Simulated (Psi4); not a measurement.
**HfHCl3O (SMILES Cl[Hf](Cl)(Cl)O): CCSD(T)/def2-SVP (core potential)**

Aim: the energy change on altering one bond length of HfHCl3O at CCSD(T)/def2-SVP (core potential), from 2 runs. Input form: a QCSchema input.

The results are computed with Psi4 1.11.

## 1. The system as given

HfHCl3O: 6 atoms, total charge 0, spin state singlet. As SMILES, `Cl[Hf](Cl)(Cl)O`. Geometry: relaxed at PBE0-D4/def2-TZVP.

Bond lengths: Cl1–Hf2 2.337 Å, Hf2–Cl3 2.337 Å, Hf2–Cl4 2.337 Å, Hf2–O5 1.881 Å, O5–H6 0.953 Å. Angles: Cl1–Hf2–Cl3 109.7°, Cl1–Hf2–Cl4 109.7°, Cl1–Hf2–O5 109.2°, Cl3–Hf2–Cl4 109.7°, Cl3–Hf2–O5 109.2°, Cl4–Hf2–O5 109.2°, Hf2–O5–H6 179.9°.

## 2. A single-point energy at CCSD(T)/def2-SVP (core potential)

job.json

```json
{
 "schema_name": "qcschema_input",
 "schema_version": 1,
 "molecule": {
  "schema_name": "qcschema_molecule",
  "schema_version": 2,
  "symbols": ["Cl", "Hf", "Cl", "Cl", "O", "H"],
  "geometry": [1.65683628, -0.19095682, -4.41545847, -0.04318024, -0.6623679, -0.36719268, -4.27527859, -1.8884978, -0.66089392, 2.24119629, -3.71348191, 1.86277863, 0.15885038, 2.44150726, 1.3551415, 0.26157589, 4.01381608, 2.22560605],
  "molecular_charge": 0,
  "molecular_multiplicity": 1,
  "fix_symmetry": "c1"
 },
 "driver": "energy",
 "model": {
  "method": "ccsd(t)",
  "basis": "def2-SVP"
 },
 "keywords": {
  "reference": "rhf",
  "puream": true,
  "e_convergence": 1e-09,
  "d_convergence": 1e-08,
  "scf_type": "pk",
  "num_frozen_docc": 16
 }
}
```

The run is started by

```sh
$ psi4 --qcschema job.json -n 1 --memory 2200MB
```

stdout:

```text
Psi4 1.11 release

   => Loading Basis Set <=

    Name: DEF2-SVP
    Role: ORBITAL
    Keyword: BASIS

    !!!  WARNING: ECP capability is in beta. Please check occupations closely.  !!!

         ---------------------------------------------------------
                                   SCF
                              RHF Reference
                        1 Threads,   2098 MiB Core
         ---------------------------------------------------------

  ==> Geometry <==

    Molecular point group: c1
    Full point group: C1

    Geometry (in Bohr), charge = 0, multiplicity = 1:

       Center              X                  Y                   Z               Mass
    ------------   -----------------  -----------------  -----------------  -----------------
         CL           1.716989411831     0.732219717285    -3.903519909148    34.968852682000
         HF           0.016972891831     0.260808637285     0.144745880852   179.946557000000
         CL          -4.215125458169    -0.965321262715    -0.148955359148    34.968852682000
         CL           2.301349421831    -2.790305372715     2.374717190852    34.968852682000
         O            0.219003511831     3.364683797285     1.867080060852    15.994914619570
         H            0.321729021831     4.936992617285     2.737544610852     1.007825032230

  Running in c1 symmetry.

  Rotational constants: A =      0.04500  B =      0.04500  C =      0.03300 [cm^-1]
  Rotational constants: A =   1349.08669  B =   1348.99587  C =    989.33947 [MHz]
  Nuclear repulsion =  361.304237010780241

  Charge       = 0
  Multiplicity = 1
  Electrons    = 72
  Nalpha       = 36
  Nbeta        = 36

  ==> Algorithm <==

  SCF Algorithm Type is PK.
  DIIS enabled.
  MOM disabled.
  Fractional occupation disabled.
  Guess Type is SAD.
  Energy threshold   = 1.00e-09
  Density threshold  = 1.00e-08
  Integral threshold = 1.00e-12

  ==> Primary Basis <==

  Basis Set: DEF2-SVP
    Blend: DEF2-SVP
    Number of shells: 45
    Number of basis functions: 105
    Number of Cartesian functions: 114
    Spherical Harmonics?: true
    Max angular momentum: 3

  Core potential: DEF2-SVP
    Number of shells: 4
    Number of ECP primitives: 10
    Number of ECP core electrons: 60
    Max angular momentum: 3

  ==> Integral Setup <==

  Using in-core PK algorithm.
   Calculation information:
      Number of atoms:                   6
      Number of AO shells:              45
      Number of primitives:             90
      Number of atomic orbitals:       114
      Number of basis functions:       105

      Integral cutoff                 1.00e-12
      Number of threads:                 1

  Performing in-core PK
  Using 30974790 doubles for integral storage.
  We computed 390676 shell quartets total.
  Whereas there are 536130 unique shell quartets.

  ==> DiskJK: Disk-Based J/K Matrices <==

    J tasked:                  Yes
    K tasked:                  Yes
    wK tasked:                  No
    Memory [MiB]:             1573
    Schwarz Cutoff:          1E-12

  Minimum eigenvalue in the overlap matrix is 9.2969802164E-03.
  Reciprocal condition number of the overlap matrix is 2.2899517665E-03.
    Using symmetric orthogonalization.

  ==> Pre-Iterations <==

  SCF Guess: Superposition of Atomic Densities via on-the-fly atomic UHF (no occupation information).

   -------------------------
    Irrep   Nso     Nmo
   -------------------------
     A        105     105
   -------------------------
    Total     105     105
   -------------------------

  ==> Iterations <==

                        Total Energy        Delta E     RMS |[F,P]|

   @RHF iter SAD: -1500.24703397346593   -1.50025e+03   0.00000e+00
   @RHF iter   1: -1501.08951521341896   -8.42481e-01   5.54018e-03 ADIIS/DIIS
   @RHF iter   2: -1501.17644231598865   -8.69271e-02   4.20142e-03 ADIIS/DIIS
   @RHF iter   3: -1501.25537304700811   -7.89307e-02   3.70572e-04 ADIIS/DIIS
   @RHF iter   4: -1501.25650323873401   -1.13019e-03   1.08849e-04 ADIIS/DIIS
   @RHF iter   5: -1501.25661881483916   -1.15576e-04   3.28003e-05 DIIS
   @RHF iter   6: -1501.25663141629821   -1.26015e-05   1.20891e-05 DIIS
   @RHF iter   7: -1501.25663366238905   -2.24609e-06   3.21772e-06 DIIS
   @RHF iter   8: -1501.25663387023405   -2.07845e-07   7.91838e-07 DIIS
   @RHF iter   9: -1501.25663388061866   -1.03846e-08   1.93417e-07 DIIS
   @RHF iter  10: -1501.25663388118232   -5.63659e-10   5.32502e-08 DIIS
   @RHF iter  11: -1501.25663388123871   -5.63887e-11   1.70923e-08 DIIS
   @RHF iter  12: -1501.25663388124531   -6.59384e-12   4.17681e-09 DIIS
  Energy and wave function converged.

  ==> Post-Iterations <==

    Orbital Energies [Eh]
    ---------------------

    Doubly Occupied:

       1A   -104.793635     2A   -104.793611     3A   -104.793608
       4A    -20.590991     5A    -10.557958     6A    -10.557955
       7A    -10.557952     8A     -8.031891     9A     -8.031883
      10A     -8.031880    11A     -8.030286    12A     -8.030283
      13A     -8.030270    14A     -8.030234    15A     -8.030231
      16A     -8.030228    17A     -2.998620    18A     -1.692866
      19A     -1.674538    20A     -1.674537    21A     -1.310775
      22A     -1.085757    23A     -1.073066    24A     -1.073064
      25A     -0.738126    26A     -0.567450    27A     -0.567450
      28A     -0.540960    29A     -0.517856    30A     -0.517854
      31A     -0.493772    32A     -0.493771    33A     -0.487921
      34A     -0.470743    35A     -0.470742    36A     -0.461954

    Virtual:

      37A      0.072401    38A      0.084439    39A      0.084445
      40A      0.097117    41A      0.108387    42A      0.108391
      43A      0.129204    44A      0.135913    45A      0.135924
      46A      0.242823    47A      0.269238    48A      0.284612
      49A      0.284621    50A      0.317976    51A      0.319558
      52A      0.319563    53A      0.666930    54A      0.666940
      55A      0.689907    56A      0.723912    57A      0.780312
      58A      0.793810    59A      0.793822    60A      0.837231
      61A      0.837233    62A      0.872758    63A      0.882539
      64A      0.882544    65A      0.883047    66A      1.025938
      67A      1.030589    68A      1.030591    69A      1.043821
      70A      1.043822    71A      1.058015    72A      1.081059
      73A      1.081069    74A      1.085819    75A      1.143534
      76A      1.149935    77A      1.149938    78A      1.206847
      79A      1.249560    80A      1.249571    81A      1.267155
      82A      1.267174    83A      1.300841    84A      1.338178
      85A      1.356756    86A      1.356757    87A      1.366364
      88A      1.417055    89A      1.417096    90A      1.426426
      91A      1.496159    92A      1.643622    93A      1.643662
      94A      1.793911    95A      1.844794    96A      1.844824
      97A      2.050661    98A      2.636859    99A      2.957594
     100A      2.957596   101A      3.349185   102A      3.349191
     103A      4.126034   104A     71.961900   105A    706.932993

    Final Occupation by Irrep:
              A
    DOCC [    36 ]
    NA   [    36 ]
    NB   [    36 ]

  @RHF Final Energy: -1501.25663388124531

   => Energetics <=

    Nuclear Repulsion Energy =            361.3042370107802412
    One-Electron Energy =               -2809.4522998591733085
    Two-Electron Energy =                 946.8914289671479310
    Total Energy =                      -1501.2566338812453068

Computation Completed

Properties will be evaluated at   0.000000,   0.000000,   0.000000 [a0]

Properties computed using the SCF density matrix

 Multipole Moments:

 ------------------------------------------------------------------------------------
     Multipole            Electronic (a.u.)      Nuclear  (a.u.)        Total (a.u.)
 ------------------------------------------------------------------------------------

 L = 1.  Multiply by 2.5417464519 to convert [e a0] to [Debye]
 Dipole X            :          1.1369229           -1.0679408            0.0689821
 Dipole Y            :         17.4714915          -16.4137510            1.0577405
 Dipole Z            :          9.6969362           -9.1107516            0.5861846
 Magnitude           :                                                    1.2112745

 ------------------------------------------------------------------------------------

	total time  =          4 seconds =       0.07 minutes
 MINTS: Wrapper to libmints.

   Calculation information:
      Number of threads:                 1
      Number of atoms:                   6
      Number of AO shells:              45
      Number of SO shells:              45
      Number of primitives:             90
      Number of atomic orbitals:       114
      Number of basis functions:       105

      Number of irreps:                  1
      Integral cutoff                 1.00e-12
      Number of functions per irrep: [ 105 ]

 OEINTS: Overlap, kinetic, potential, dipole, and quadrupole integrals
         stored in file 35.

      Computing two-electron integrals...done
      Computed 11715945 non-zero two-electron integrals.
        Stored in file 33.

	Wfn Parameters:
	--------------------
	Wavefunction         = CCSD_T
	Number of irreps     = 1
	Number of MOs        = 105
	Number of active MOs = 89
	AO-Basis             = NONE
	Semicanonical        = false
	Reference            = RHF
	Print Level          = 1

	IRREP	# MOs	# FZDC	# DOCC	# SOCC	# VIRT	# FZVR
	-----	-----	------	------	------	------	------
	 A	   105	    16	    20	    0	    69	    0
	Transforming integrals...
	IWL integrals will be deleted.
	(OO|OO)...
	Presorting SO-basis two-electron integrals.
	Sorting File: SO Ints (nn|nn) nbuckets = 1
	Constructing frozen core operators
	Starting first half-transformation.
	Sorting half-transformed integrals.
	First half integral transformation complete.
	Starting second half-transformation.
	Two-electron integral transformation complete.
	(OO|OV)...
	Starting second half-transformation.
	Two-electron integral transformation complete.
	(OO|VV)...
	Starting second half-transformation.
	Two-electron integral transformation complete.
	(OV|OO)...
	Starting first half-transformation.
	Sorting half-transformed integrals.
	First half integral transformation complete.
	Starting second half-transformation.
	Two-electron integral transformation complete.
	(OV|OV)...
	Starting second half-transformation.
	Two-electron integral transformation complete.
	(OV|VV)...
	Starting second half-transformation.
	Two-electron integral transformation complete.
	(VV|OO)...
	Starting first half-transformation.
	Sorting half-transformed integrals.
	First half integral transformation complete.
	Starting second half-transformation.
	Two-electron integral transformation complete.
	(VV|OV)...
	Starting second half-transformation.
	Two-electron integral transformation complete.
	(VV|VV)...
	Starting second half-transformation.
	Two-electron integral transformation complete.
	Frozen core energy     =  -1629.02364995438938

	Size of irrep 0 of <ab|cd> integrals:     22.667 (MW) /    181.337 (MB)
	Total:                                    22.667 (MW) /    181.337 (MB)

	Size of irrep 0 of <ia|bc> integrals:      6.570 (MW) /     52.561 (MB)
	Total:                                     6.570 (MW) /     52.561 (MB)

	Size of irrep 0 of tijab amplitudes:       1.904 (MW) /     15.235 (MB)
	Total:                                     1.904 (MW) /     15.235 (MB)

	Nuclear Rep. energy          =    361.30423701078024
	SCF energy                   =  -1501.25663388124531
	One-electron energy          =   -429.25079510744513
	Two-electron energy          =    195.71357416982136
	Reference energy             =  -1501.25663388123303

	total time  =         10 seconds =       0.17 minutes
            **************************
            *                        *
            *        CCENERGY        *
            *                        *
            **************************

    Nuclear Rep. energy (wfn)     =  361.304237010780241
    SCF energy          (wfn)     = -1501.256633881245307
    Reference energy    (file100) = -1501.256633881233029

    Input parameters:
    -----------------
    Wave function   =     CCSD_T
    Reference wfn   =     RHF
    Brueckner       =     No
    Memory (Mbytes) =     2200.0
    Maxiter         =     50
    R_Convergence   =     1.0e-07
    E_Convergence   =     1.0e-09
    Restart         =     Yes
    DIIS            =     Yes
    AO Basis        =     NONE
    ABCD            =     NEW
    Cache Level     =     2
    Cache Type      =     LOW
    Print Level     =     1
    Num. of threads =     1
    # Amps to Print =     10
    Print MP2 Amps? =     No
    Analyze T2 Amps =     No
    Print Pair Ener =     No
    Local CC        =     No
    SCS-MP2         =     False
    SCSN-MP2        =     False
    SCS-CCSD        =     False

MP2 correlation energy -0.7996595112811151
                Solving CC Amplitude Equations
                ------------------------------
  Iter             Energy              RMS        T1Diag      D1Diag    New D1Diag    D2Diag
  ----     ---------------------    ---------   ----------  ----------  ----------   --------
     0        -0.799659511281115    0.000e+00    0.000000    0.000000    0.000000    0.117306
     1        -0.808032366752238    1.020e-01    0.013180    0.040367    0.040367    0.119232
     2        -0.825024797178808    3.993e-02    0.011691    0.034110    0.034110    0.123465
     3        -0.830642542594915    1.683e-02    0.014152    0.042369    0.042369    0.125273
     4        -0.830489072976363    3.592e-03    0.014714    0.044121    0.044121    0.125369
     5        -0.830396483703250    1.394e-03    0.014862    0.044852    0.044852    0.125367
     6        -0.830413715129684    4.614e-04    0.014921    0.045125    0.045125    0.125339
     7        -0.830407237395827    1.706e-04    0.014930    0.045206    0.045206    0.125330
     8        -0.830405112241755    5.074e-05    0.014929    0.045221    0.045221    0.125327
     9        -0.830407047411879    1.559e-05    0.014930    0.045226    0.045226    0.125327
    10        -0.830406354567140    5.188e-06    0.014930    0.045226    0.045226    0.125327
    11        -0.830406292608788    1.913e-06    0.014929    0.045225    0.045225    0.125327
    12        -0.830406264896869    7.525e-07    0.014929    0.045226    0.045226    0.125327
    13        -0.830406280584904    2.849e-07    0.014929    0.045226    0.045226    0.125327
    14        -0.830406282210430    1.154e-07    0.014929    0.045226    0.045226    0.125327
    15        -0.830406286518091    4.238e-08    0.014929    0.045226    0.045226    0.125327
    16        -0.830406286089513    1.544e-08    0.014929    0.045226    0.045226    0.125327
    17        -0.830406285692101    5.539e-09    0.014929    0.045226    0.045226    0.125327

    Iterations converged.

    Largest TIA Amplitudes:
              9   5        -0.0360237161
             10   4        -0.0360186229
             13   1        -0.0247841734
             12   2         0.0247838753
             15   1        -0.0238660321
             14   2        -0.0238635918
             10   8         0.0191519625
              9   7         0.0191455186
             16   3        -0.0176780476
             11   0         0.0131774573

    Largest TIjAb Amplitudes:
      9   9   5   5        -0.0252768908
     10  10   4   4        -0.0252715806
      8   8  25  25        -0.0223166713
      8   8   9   9        -0.0182084217
      9  10   5   4        -0.0179970842
     10   9   4   5        -0.0179970842
      8   8   9  25         0.0163778165
      8   8  25   9         0.0163778165
      8   8  25  28         0.0152629142
      8   8  28  25         0.0152629142

    SCF energy       (wfn)                    = -1501.256633881245307
    Reference energy (file100)                = -1501.256633881233029

    Opposite-spin MP2 correlation energy      =   -0.569988891489468
    Same-spin MP2 correlation energy          =   -0.229670619791647
    Singles MP2 correlation energy            =   -0.000000000000000
    MP2 correlation energy                    =   -0.799659511281115
      * MP2 total energy                      = -1502.056293392514135

    Opposite-spin CCSD correlation energy     =   -0.618237945690246
    Same-spin CCSD correlation energy         =   -0.212168340001854
    Singles CCSD correlation energy           =    0.000000000000000
    CCSD correlation energy                   =   -0.830406285692101
      * CCSD total energy                     = -1502.087040166925135

            **************************
            *                        *
            *        CCTRIPLES       *
            *                        *
            **************************

    Wave function   =    CCSD_T
    Reference wfn   =      RHF

    Nuclear Rep. energy (wfn)                =  361.304237010780241
    SCF energy          (wfn)                = -1501.256633881245307
    Reference energy    (file100)            = -1501.256633881233029
    CCSD energy         (file100)            =   -0.830406285692101
    Total CCSD energy   (file100)            = -1502.087040166925135

    Number of ijk index combinations:             1540
    Approx. words needed per explicit thread:         1314036
    Number of threads for explicit ijk threading:    1

    MKL num_threads set to 1 for explicit threading.

    (T) energy                                =   -0.023342147591672
      * CCSD(T) total energy                  = -1502.110382314516755

    Psi4 run time: 0:02:07.80
```

The result, in JSON:

```text
{
 "driver": "energy",
 "model": {
  "method": "ccsd(t)",
  "basis": "def2-SVP"
 },
 "success": true,
 "return_result": -1502.1103823145168,
 "properties": {
  "calcinfo_nbasis": 105,
  "calcinfo_nmo": 105,
  "calcinfo_nalpha": 36,
  "calcinfo_nbeta": 36,
  "calcinfo_natom": 6,
  "nuclear_repulsion_energy": 361.30423701078024,
  "return_energy": -1502.1103823145168,
  "scf_one_electron_energy": -2809.4522998591733,
  "scf_two_electron_energy": 946.8914289671479,
  "scf_dipole_moment": [0.06898213021733723, 1.0577404944198392, 0.5861845954922096],
  "scf_total_energy": -1501.2566338812453,
  "scf_iterations": 12,
  "mp2_same_spin_correlation_energy": -0.22967061979164716,
  "mp2_opposite_spin_correlation_energy": -0.569988891489468,
  "mp2_singles_energy": -6.607767370239217e-27,
  "mp2_doubles_energy": -0.7996595112811151,
  "mp2_correlation_energy": -0.7996595112811151,
  "mp2_total_energy": -1502.0562933925141,
  "ccsd_same_spin_correlation_energy": -0.21216834000185447,
  "ccsd_opposite_spin_correlation_energy": -0.6182379456902458,
  "ccsd_singles_energy": 0.0,
  "ccsd_doubles_energy": -0.8304062856921003,
  "ccsd_correlation_energy": -0.8304062856921008,
  "ccsd_total_energy": -1502.0870401669251,
  "ccsd_iterations": 17,
  "ccsd_prt_pr_correlation_energy": -0.8537484332837725,
  "ccsd_prt_pr_total_energy": -1502.1103823145168
 }
}
```

Wall time 2.2 min (1 thread of AMD EPYC 7R43 (Zen 3), shared host); peak memory 0.85 GiB.

(Continued in part 2 of 2.)
